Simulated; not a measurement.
# BeRe3: one candidate structure

Where does BeRe3 go from the start given, BiF3 (D0_3) type (Fm-3m, No. 225)?

Program: an electronic-structure code. Level of theory: DFT PBE, scalar-relativistic, plane waves, PAW. These are calculated values, not measurements.

**1. The system as given**

The structure is cubic, space group Fm-3m (No. 225). Conventional cell: a = 6.140 Å, b = 6.140 Å, c = 6.140 Å, α = 90.00°, β = 90.00°, γ = 90.00°. Be (site symmetry m-3m) has 8 Re at 2.66 Å as nearest neighbours. Around Re (site symmetry m-3m) lie 8 Re at 2.66 Å. Re (site symmetry -43m) has 4 Be at 2.66 Å and 4 Re at 2.66 Å as nearest neighbours.

Coordinates:

```
CELL_PARAMETERS angstrom
0.00000 3.07004 3.07004
3.07004 0.00000 3.07004
3.07004 3.07004 0.00000
ATOMIC_POSITIONS crystal
Be 0.00000 0.00000 0.00000
Re 0.50000 0.50000 0.50000
Re 0.25000 0.25000 0.25000
Re 0.75000 0.75000 0.75000
```

**2. A first look at the start**

input.yaml

```yaml
crystal:
  lattice:
    - [0.0, 3.0700357193, 3.0700357193]
    - [3.0700357193, 0.0, 3.0700357193]
    - [3.0700357193, 3.0700357193, 0.0]
  atoms:
    - { symbol: Be, position: [0.0, 0.0, 0.0] }
    - { symbol: Re, position: [0.5, 0.5, 0.5] }
    - { symbol: Re, position: [0.25, 0.25, 0.25] }
    - { symbol: Re, position: [0.75, 0.75, 0.75] }
basis:
  ecutwfc: 420
kpoints:
  mp_grid: { grid: [6, 6, 6] }
hamiltonian:
  xc: pbe
scf:
  occupations: { method: gaussian, width: 0.1 }
  lower_state_search: "off"
output:
  forces: true
  stress: true
  eigenvalues: true
```

Run with:

```sh
$ dft run input.yaml --threads 1 --pin off --max-ram 2560MiB --backend cpu --events-out ev --progress --plain --runs-dir out
```

What it wrote, cut to the lines that bear on the results:

```text
[...]
SCF converged after 6 iterations
Free energy (F): -32696.293318 eV
[...]
E sigma→0 (E₀):  -32696.288276 eV
Entropy (-TS):   -0.010083 eV (-2.521 meV/atom)
Fermi energy:    19.436814 eV
[...]
--- Forces (eV/Å), atoms counted from 1 ---
  atom   1  Be    -0.00000000    -0.00000000    -0.00000000
  atom   2  Re     0.00000000     0.00000000     0.00000000
  atom   3  Re     0.00000000    -0.00000000     0.00000000
  atom   4  Re     0.00000000    -0.00000000     0.00000000
[...]
--- Stress (GPa, compression-positive) ---
      -14.181299      -0.000000       0.000000
       -0.000000     -14.181299       0.000000
        0.000000      -0.000000     -14.181299
  P = ⅓ Tr σ = -14.1813 GPa (-141.813 kbar)
--- Band table (eV; the first three rows and the last of 16) ---
[...]
```

It took 1.4 s on 1 thread of Arm Neoverse V2, shared host; peak memory 0.3 GiB.

From the probe: pressure -14.2 GPa, largest force 0.00 eV/Å, gap on this mesh none (metal). Stress or forces are large, so a loose relaxation on a coarse mesh comes first.

**3. Rough relaxation on the coarse mesh**

Edit input.yaml of step 2 so:

```diff
@@ -23 +23,6 @@
   eigenvalues: true
+relax:
+  adjacent_minimum: "off"
+  f_tol: 0.04
+  max_steps: 70
+  cell: { stress_tol: 0.4 }
```

Run with:

```sh
$ dft run input.yaml --threads 1 --pin off --max-ram 2560MiB --backend cpu --events-out ev --progress --plain --runs-dir out
```

What it wrote:

```text
Warning: RAYON_NUM_THREADS=1 ignored (pool sized by the plan → 1); use --threads N
Engine: dft, aarch64-unknown-linux-gnu
Pseudopotentials: kind: paw
Pseudopotential: Be, paw, valence charge 2, recommended cutoff 420 eV (normal), Be.paw
Pseudopotential: Re, paw, valence charge 15, recommended cutoff 420 eV (normal), Re.paw
Functional definition: PBE
  parameter kappa = 0.804
  parameter beta = 0.06672455060314922
  exchange = pbe_x(kappa = kappa, mu = beta*pi^2/3)
  correlation = pbe_c(beta = beta)
Crystal: 4 atoms, lattice volume = 57.871 Å³
Basis set: ecut = 420 eV, 1139 PW (Γ), exchange–correlation on 60×60×60 points (8 copies of the dense FFT grid, shifted against one another)
Bands: 29, of which v1, the nominal top of the filled ones, is band 24 counted from 1 (23 counted from 0)
Symmetry: 48 space group operations
Space group: Fm-3m (ITA 225), of the structure as read, at distance tolerance 3.9e-5 Å
k-points: 16 of 216
Non-local potential: Be, projectors of the file, l = 0: 2, l = 1: 2, l = 2: 1
Non-local potential: Re, projectors of the file, l = 0: 3, l = 1: 2, l = 2: 2, l = 3: 1
PAW form: soft (Blöchl's): semilocal exchange-correlation on the pseudo side does not see the compensation charge
PAW one-centre angular grid: Be, 110 points (default); XC on 64 Gauss nodes
PAW one-centre angular grid: Re, 590 points (default); XC on 64 Gauss nodes
Initial density: superposition of atomic densities (neutral atoms: chi_scale 0, normalization atom), corrected by the library's trained network
Initial wavefunctions: pseudopotential atomic-orbital guess
Functional: x = pbe(κ = 0.804, μ = 0.2195149727645171), c = pbe(β = 0.06672455060314922)
SCF iter   1: F=—  HF=-32696.316265 eV  |F-HF|=—  |Δ(HF+E_count)|=         —  Δρ=1.29e-2  dr2=1.64e-1  ethr=1.77e-3  ⟨swp⟩=5.1  Hψ=1733  notcnv=0
preconditioner: auto → Kerker (q_TF=auto, 2.635 Å⁻¹)  [metal: Δε(μ)=0.088 eV  Ē_g=5.250 eV  σ=0.100 eV  W_gap=0.46  n_scr=14 (ndim 8)  ℏωp=23.4 eV  f_vac=0.000  D(μ)=2.33/eV (n_scr^D=14)]
SCF iter   2: F=—  HF=-32696.299862 eV  |F-HF|=—  |Δ(HF+E_count)|=   1.64e-2  Δρ=6.93e-3  dr2=4.54e-2  ethr=3.49e-4  ⟨swp⟩=1.0  Hψ=592  notcnv=0
SCF iter   3: F=—  HF=-32696.293334 eV  |F-HF|=—  |Δ(HF+E_count)|=   6.53e-3  Δρ=7.33e-4  dr2=2.73e-4  ethr=9.65e-5  ⟨swp⟩=2.0  Hψ=522  notcnv=0
SCF iter   4: F=—  HF=-32696.293304 eV  |F-HF|=—  |Δ(HF+E_count)|=   3.07e-5  Δρ=8.85e-5  dr2=3.09e-6  ethr=5.81e-7  ⟨swp⟩=2.0  Hψ=620  notcnv=0
SCF iter   5: F=—  HF=-32696.293318 eV  |F-HF|=—  |Δ(HF+E_count)|=   1.42e-5  Δρ=2.77e-5  dr2=5.69e-7  ethr=6.56e-9  ⟨swp⟩=2.1  Hψ=763  notcnv=0  defer=1
SCF iter   6: F=-32696.293318 eV  HF=-32696.293318 eV  |F-HF|=8.67e-9  |Δ(HF+E_count)|=   1.50e-7  Δρ=4.89e-6  dr2=1.60e-8  ethr=2.13e-10  ⟨swp⟩=5.4  Hψ=1740  notcnv=0
SCF 1 converged in 6 iterations: F = -32696.293318 eV  dr2 = 1.60e-8
relax step   1: F+E_penalty+E_count = -32696.29331787 eV  Δ(F+E_penalty+E_count) = +0.000e0 eV  max|allowed force component| = 4.337e-18 eV/Å  Δτ_max = 0.0000 Å  P = -14.181 GPa  Ω = 57.871 Å³  (6 SCF iters, dr2 threshold 1.00e-7 eV, accepted)
Crystal: 4 atoms, lattice volume = 49.813 Å³
Basis set: ecut = 420 eV, 941 PW (Γ), exchange–correlation on 60×60×60 points (8 copies of the dense FFT grid, shifted against one another)
Initial density: handed on by an earlier stage of this run
Initial wavefunctions: those handed on with the density
iter 1 solved again at ethr=6.41e-5 eV; its pass at ethr=3.10e-3 eV (dr2=3.01e-2 eV) is discarded
SCF iter   1: F=—  HF=-32695.902578 eV  |F-HF|=—  |Δ(HF+E_count)|=         —  Δρ=7.49e-3  dr2=2.98e-2  ethr=6.41e-5  ⟨swp⟩=1.2  Hψ=2528  notcnv=0
preconditioner: auto → Kerker (q_TF=auto, 2.702 Å⁻¹)  [metal: Δε(μ)=0.036 eV  Ē_g=6.213 eV  σ=0.100 eV  W_gap=0.20  n_scr=14 (ndim 8)  ℏωp=25.2 eV  f_vac=0.000  D(μ)=3.41/eV (n_scr^D=26)]
SCF iter   2: F=—  HF=-32695.899612 eV  |F-HF|=—  |Δ(HF+E_count)|=   2.97e-3  Δρ=4.50e-3  dr2=1.10e-2  ethr=6.35e-5  ⟨swp⟩=1.2  Hψ=469  notcnv=0
SCF iter   3: F=—  HF=-32695.898234 eV  |F-HF|=—  |Δ(HF+E_count)|=   1.38e-3  Δρ=4.43e-4  dr2=1.43e-4  ethr=2.34e-5  ⟨swp⟩=2.0  Hψ=616  notcnv=0
SCF iter   4: F=—  HF=-32695.898189 eV  |F-HF|=—  |Δ(HF+E_count)|=   4.54e-5  Δρ=1.25e-4  dr2=6.54e-6  ethr=3.05e-7  ⟨swp⟩=2.1  Hψ=670  notcnv=0
iter 5 did not close the SCF: its close was put off for the readings that it lacked (scf_convergence_deferred on its scf_iter line)
SCF iter   5: F=-32695.898187 eV  HF=-32695.898187 eV  |F-HF|=9.01e-8  |Δ(HF+E_count)|=   1.70e-6  Δρ=2.19e-5  dr2=2.10e-7  ethr=1.39e-8  ⟨swp⟩=2.0  Hψ=620  notcnv=0
SCF iter   6: F=-32695.898187 eV  HF=-32695.898187 eV  |F-HF|=5.86e-9  |Δ(HF+E_count)|=   5.93e-8  Δρ=4.67e-6  dr2=1.14e-8  ethr=4.47e-10  ⟨swp⟩=2.0  Hψ=1523  notcnv=0
SCF 2 converged in 6 iterations: F = -32695.898187 eV  dr2 = 1.14e-8
relax step   2: F+E_penalty+E_count = -32695.89818690 eV  Δ(F+E_penalty+E_count) = +3.951e-1 eV  max|allowed force component| = 1.908e-17 eV/Å  Δτ_max = 0.0000 Å  P = +36.436 GPa  Ω = 49.813 Å³  energy of the carried Pulay correction = +7.162e-3 eV  (6 SCF iters, dr2 threshold 4.00e-7 eV, rejected (line search))
Crystal: 4 atoms, lattice volume = 55.362 Å³
Basis set: ecut = 420 eV, 1067 PW (Γ), exchange–correlation on 60×60×60 points (8 copies of the dense FFT grid, shifted against one another)
iter 1 solved again at ethr=3.65e-5 eV; its pass at ethr=3.10e-3 eV (dr2=1.72e-2 eV) is discarded
SCF iter   1: F=—  HF=-32696.430366 eV  |F-HF|=—  |Δ(HF+E_count)|=         —  Δρ=5.17e-3  dr2=1.72e-2  ethr=3.65e-5  ⟨swp⟩=1.9  Hψ=2293  notcnv=0
preconditioner: auto → none  [insulator: Δε(μ)=0.105 eV  Ē_g=5.510 eV  σ=0.100 eV  W_gap=0.54  n_scr=14 (ndim 8)  ℏωp=23.9 eV  f_vac=0.000  D(μ)=2.10/eV (n_scr^D=14)  ε∞_Penn≈19.9]
SCF iter   2: F=—  HF=-32696.427763 eV  |F-HF|=—  |Δ(HF+E_count)|=   2.60e-3  Δρ=2.27e-3  dr2=1.45e-3  ethr=3.65e-5  ⟨swp⟩=2.0  Hψ=623  notcnv=0
SCF iter   3: F=—  HF=-32696.428135 eV  |F-HF|=—  |Δ(HF+E_count)|=   3.72e-4  Δρ=6.79e-4  dr2=1.12e-4  ethr=3.09e-6  ⟨swp⟩=2.3  Hψ=603  notcnv=0
SCF iter   4: F=—  HF=-32696.428188 eV  |F-HF|=—  |Δ(HF+E_count)|=   5.35e-5  Δρ=1.15e-4  dr2=3.20e-6  ethr=2.39e-7  ⟨swp⟩=2.2  Hψ=695  notcnv=0
SCF iter   5: F=—  HF=-32696.428202 eV  |F-HF|=—  |Δ(HF+E_count)|=   1.35e-5  Δρ=1.02e-5  dr2=3.12e-8  ethr=6.81e-9  ⟨swp⟩=2.1  Hψ=632  notcnv=0
SCF iter   6: F=-32696.428202 eV  HF=-32696.428202 eV  |F-HF|=6.55e-11  |Δ(HF+E_count)|=  6.18e-11  Δρ=1.11e-6  dr2=2.30e-10  ethr=5.45e-12  ⟨swp⟩=4.5  Hψ=1654  notcnv=0
SCF 3 converged in 6 iterations: F = -32696.428202 eV  dr2 = 2.30e-10
relax step   3: F+E_penalty+E_count = -32696.42820172 eV  Δ(F+E_penalty+E_count) = -1.349e-1 eV  max|allowed force component| = 1.908e-17 eV/Å  Δτ_max = 0.0000 Å  P = -2.293 GPa  Ω = 55.362 Å³  energy of the carried Pulay correction = +2.120e-3 eV  (6 SCF iters, accepted)
Crystal: 4 atoms, lattice volume = 54.942 Å³
iter 1 solved again at ethr=2.08e-7 eV; its pass at ethr=3.10e-3 eV (dr2=9.76e-5 eV) is discarded
SCF iter   1: F=—  HF=-32696.431602 eV  |F-HF|=—  |Δ(HF+E_count)|=         —  Δρ=4.15e-4  dr2=1.03e-4  ethr=2.08e-7  ⟨swp⟩=2.0  Hψ=2124  notcnv=0
preconditioner: auto → none  [insulator: Δε(μ)=0.104 eV  Ē_g=5.560 eV  σ=0.100 eV  W_gap=0.53  n_scr=14 (ndim 8)  ℏωp=24.0 eV  f_vac=0.000  D(μ)=2.21/eV (n_scr^D=14)  ε∞_Penn≈19.7]
SCF iter   2: F=—  HF=-32696.431595 eV  |F-HF|=—  |Δ(HF+E_count)|=   6.71e-6  Δρ=1.84e-4  dr2=8.27e-6  ethr=2.08e-7  ⟨swp⟩=2.0  Hψ=630  notcnv=0
SCF iter   3: F=—  HF=-32696.431597 eV  |F-HF|=—  |Δ(HF+E_count)|=   2.02e-6  Δρ=6.36e-5  dr2=9.32e-7  ethr=1.76e-8  ⟨swp⟩=1.2  Hψ=469  notcnv=0
iter 4 did not close the SCF: its close was put off for the readings that it lacked (scf_convergence_deferred on its scf_iter line)
SCF iter   4: F=-32696.431598 eV  HF=-32696.431598 eV  |F-HF|=3.53e-10  |Δ(HF+E_count)|=   3.47e-7  Δρ=6.29e-6  dr2=1.01e-8  ethr=1.98e-9  ⟨swp⟩=2.5  Hψ=726  notcnv=0
iter 5 did not close the SCF: its close was put off for the readings that it lacked (scf_convergence_deferred on its scf_iter line)
SCF iter   5: F=-32696.431598 eV  HF=-32696.431598 eV  |F-HF|=1.09e-11  |Δ(HF+E_count)|=   3.33e-9  Δρ=6.96e-7  dr2=1.17e-10  ethr=2.14e-11  ⟨swp⟩=2.3  Hψ=734  notcnv=0
SCF iter   6: F=-32696.431598 eV  HF=-32696.431598 eV  |F-HF|=2.18e-11  |Δ(HF+E_count)|=  2.91e-11  Δρ=7.77e-8  dr2=1.86e-12  ethr=1.00e-12  ⟨swp⟩=1.0  Hψ=1022  notcnv=0
SCF 4 converged in 6 iterations: F = -32696.431598 eV  dr2 = 1.86e-12
relax step   4: F+E_penalty+E_count = -32696.43159769 eV  Δ(F+E_penalty+E_count) = -3.396e-3 eV  max|allowed force component| = 1.619e-17 eV/Å  Δτ_max = 0.0000 Å  P = -0.002 GPa  Ω = 54.942 Å³  energy of the carried Pulay correction = +2.484e-3 eV  (6 SCF iters, dr2 threshold 4.00e-7 eV, accepted)
Initial wavefunctions: pseudopotential atomic-orbital guess (no wavefunctions were taken with the density)
iter 1 solved again at ethr=2.54e-8 eV; its pass at ethr=3.10e-3 eV (dr2=1.19e-5 eV) is discarded
SCF iter   1: F=—  HF=-32696.429106 eV  |F-HF|=—  |Δ(HF+E_count)|=         —  Δρ=2.06e-4  dr2=3.28e-6  ethr=2.54e-8  ⟨swp⟩=3.5  Hψ=2971  notcnv=0
preconditioner: auto → none  [insulator: Δε(μ)=0.104 eV  Ē_g=5.559 eV  σ=0.100 eV  W_gap=0.53  n_scr=14 (ndim 8)  ℏωp=24.0 eV  f_vac=0.000  D(μ)=2.21/eV (n_scr^D=14)  ε∞_Penn≈19.7]
SCF iter   2: F=—  HF=-32696.429119 eV  |F-HF|=—  |Δ(HF+E_count)|=   1.30e-5  Δρ=9.62e-5  dr2=6.28e-7  ethr=6.97e-9  ⟨swp⟩=3.0  Hψ=704  notcnv=0
SCF iter   3: F=—  HF=-32696.429120 eV  |F-HF|=—  |Δ(HF+E_count)|=   2.25e-7  Δρ=9.11e-6  dr2=1.80e-8  ethr=1.34e-9  ⟨swp⟩=2.1  Hψ=826  notcnv=0
iter 4 did not close the SCF: its close was put off for the readings that it lacked (scf_convergence_deferred on its scf_iter line)
SCF iter   4: F=-32696.429120 eV  HF=-32696.429120 eV  |F-HF|=6.91e-11  |Δ(HF+E_count)|=   4.43e-9  Δρ=2.76e-6  dr2=1.60e-9  ethr=3.83e-11  ⟨swp⟩=2.4  Hψ=746  notcnv=0
iter 5 did not close the SCF: its close was put off for the readings that it lacked (scf_convergence_deferred on its scf_iter line)
SCF iter   5: F=-32696.429120 eV  HF=-32696.429120 eV  |F-HF|=3.64e-12  |Δ(HF+E_count)|=  3.78e-10  Δρ=9.76e-7  dr2=1.62e-10  ethr=3.40e-12  ⟨swp⟩=2.0  Hψ=609  notcnv=0
SCF iter   6: F=-32696.429120 eV  HF=-32696.429120 eV  |F-HF|=2.91e-11  |Δ(HF+E_count)|=  2.55e-11  Δρ=1.69e-7  dr2=4.88e-12  ethr=1.00e-12  ⟨swp⟩=2.0  Hψ=1363  notcnv=0
SCF 5 converged in 6 iterations: F = -32696.429120 eV  dr2 = 4.88e-12
relax step   5: F+E_penalty+E_count = -32696.42911957 eV  Δ(F+E_penalty+E_count) = +2.478e-3 eV  max|allowed force component| = 2.255e-17 eV/Å  Δτ_max = 0.0000 Å  P = -0.002 GPa  Ω = 54.942 Å³  stress off target by 2.40e-3 GPa  SCF on the basis re-selected at this cell (its energy is not comparable with the rows above)  (6 SCF iters)
basis re-selected at this cell: Δ(F+E_penalty+E_count) = +2.478e-3 eV, ΔP = +0.000 GPa vs the last step (what re-selecting the basis moved, of the pressure what is left beyond the Pulay correction that the steps carried, after the strain that the cell walked since its last selection, with what the two solves' SCF thresholds leave and, on support functions, any second-order correction that the steps lacked; it is no measure of the basis error at this ecutwfc). This SCF's stress stands 2.40e-3 GPa from its target on what of the cell is left free (relax.cell.stress_tol is 4.00e-1 GPa) and its largest allowed force component is 2.26e-17 eV/Å (relax.f_tol is 4.00e-2 eV/Å): within both
SCF converged after 6 iterations
Free energy (F): -32696.429120 eV
Harris-Foulkes:  -32696.429120 eV  (|F-HF|=2.91e-11)
Internal energy: -32696.418072 eV  (E = F + TS)
E sigma→0 (E₀):  -32696.423596 eV
Entropy (-TS):   -0.011047 eV (-2.762 meV/atom)
Fermi energy:    20.677323 eV
--- Per-component energies (eV) ---
  E_band       = -351.954925
  E_kinetic    = 1640.935470
  E_local      = -2954.195827  (includes V_loc(G=0)·N_el)
  E_nonlocal   = 149.384721
  E_hartree    = 1087.512167
  E_xc         = -1230.533518
  E_vxc        = -931.451951  (∫ρ·V_xc dr)
  E_paw        = -26036.375441  (= ΣΔE_a)
  E_vpaw       = -431.651557  (= ΣTr[D̂ρ^β])
  E_aug_tail   = -0.000221  (compensation charges beyond the density's cutoff)
  E_ewald      = -5353.145423
  E_smearing   = -0.011047  (= −TS)
  E_closure    = -0.000000  (closes the sum)
  Σ components = -32696.429120   (vs F -32696.429120, Δ=0.00e0)
--- Forces (eV/Å), atoms counted from 1 ---
  atom   1  Be     0.00000000    -0.00000000     0.00000000
  atom   2  Re     0.00000000     0.00000000    -0.00000000
  atom   3  Re    -0.00000000    -0.00000000    -0.00000000
  atom   4  Re     0.00000000     0.00000000     0.00000000
  max |Σ_I F_I| component: 1.16e-17 eV/Å
--- Stress (GPa, compression-positive) ---
       -0.002403       0.000000       0.000000
        0.000000      -0.002403       0.000000
        0.000000       0.000000      -0.002403
  P = ⅓ Tr σ = -0.0024 GPa (-0.024 kbar)
--- Band table (eV; the first three rows and the last of 16) ---
  k-point 0: bands = ["-60.0202", "-59.2459", "-59.2265", "-22.0444", "-22.0444", "-22.0444", "-21.2791", "-21.2791", "-21.2791", "-20.9147", "-20.9147", "-20.9147", "10.5494", "15.0686", "15.0686", "16.2099", "16.2099", "16.2099", "17.4978", "17.4978", "17.4978", "22.2644", "22.2644", "22.2644", "22.3955", "22.3955", "23.4697", "23.4697", "25.0559"]
  k-point 1: bands = ["-60.0176", "-59.2464", "-59.2288", "-22.0638", "-22.0638", "-22.0547", "-21.2525", "-21.2525", "-21.2136", "-20.9731", "-20.9214", "-20.9214", "11.0158", "15.1469", "15.1469", "15.8624", "16.4910", "16.4910", "17.4736", "17.5119", "17.5119", "21.0407", "21.4660", "21.4660", "22.3012", "22.3012", "23.4529", "23.4529", "25.7692"]
  k-point 2: bands = ["-60.0124", "-59.2461", "-59.2347", "-22.0994", "-22.0994", "-22.0544", "-21.2007", "-21.2007", "-21.1225", "-21.0707", "-20.9365", "-20.9365", "12.2679", "15.4495", "15.4618", "15.4618", "16.5448", "16.6803", "16.6803", "17.9671", "17.9671", "19.9767", "20.1574", "20.1574", "22.2255", "22.2255", "22.8657", "22.8657", "24.2081"]
  k-point 15: bands = ["-60.0064", "-59.2465", "-59.2408", "-22.2088", "-22.1355", "-21.9874", "-21.3218", "-21.0351", "-21.0228", "-21.0215", "-20.9934", "-20.9904", "14.1386", "14.4762", "14.6219", "15.6399", "16.9138", "17.0748", "17.3160", "18.0775", "18.6280", "19.1166", "20.5281", "20.7870", "20.8385", "21.7632", "21.9383", "22.5681", "23.6721"]
--- Relaxed structure (4 steps of the walk, 3 accepted, 1 SCFs on fresh bases) ---
  F+E_penalty+E_count = -32696.42911957 eV   max|allowed force component| = 2.255e-17 eV/Å   (the final SCF, on the basis selected at the relaxed cell)
  cell:  # Å, volume = 54.9422 Å³
    - [7.003535357583296e-34, 3.0173470665944024, 3.0173470665944024]
    - [3.0173470665944024, 9.174270846860202e-34, 3.0173470665944024]
    - [3.0173470665944024, 3.0173470665944024, 2.9298389189149645e-34]
  atoms:
    - { symbol: Be, position: [1.6817924911437235e-35, -1.9618147060309764e-35, 4.020373641270955e-37] }
    - { symbol: Re, position: [0.5, 0.5, 0.5] }
    - { symbol: Re, position: [0.25, 0.25, 0.25] }
    - { symbol: Re, position: [0.7500000000000001, 0.7500000000000001, 0.7500000000000001] }
```

It took 7.7 s on 1 thread of Arm Neoverse V2, shared host; peak memory 0.32 GiB.

The steps of the relaxation:

```
step  energy from step 1 (eV/cell)  largest force component (eV/Å)  pressure (GPa)  volume (Å³)
   1                        0.0000                          0.0000          -14.18        57.87
   2                        0.3951                          0.0000           36.44        49.81
   3                       -0.1349                          0.0000           -2.29        55.36
   4                       -0.1383                          0.0000            0.00        54.94
   5                       -0.1358                          0.0000            0.00        54.94
```

Step 1 is the start. Step 5 repeats the geometry before it on a plane-wave basis chosen anew for that cell, so its energy need not be comparable with the rows above. Step 2 was tried and not accepted.

Lengths and angles in the start's conventional setting:

|  | before | after | change |
| --- | --- | --- | --- |
| a (Å) | 6.140 | 6.035 | -1.7 % |
| b (Å) | 6.140 | 6.035 | -1.7 % |
| c (Å) | 6.140 | 6.035 | -1.7 % |
| volume (Å³/atom) | 14.47 | 13.74 | -5.1 % |
| shortest distance (Å) | 2.659 | 2.613 | -1.7 % |
| space group (0.01 Å) | Fm-3m | Fm-3m | same |

The run keeps the 48 symmetry operations of the start, so it could not have lowered the symmetry.

(Part 1 of 2 ends here.)
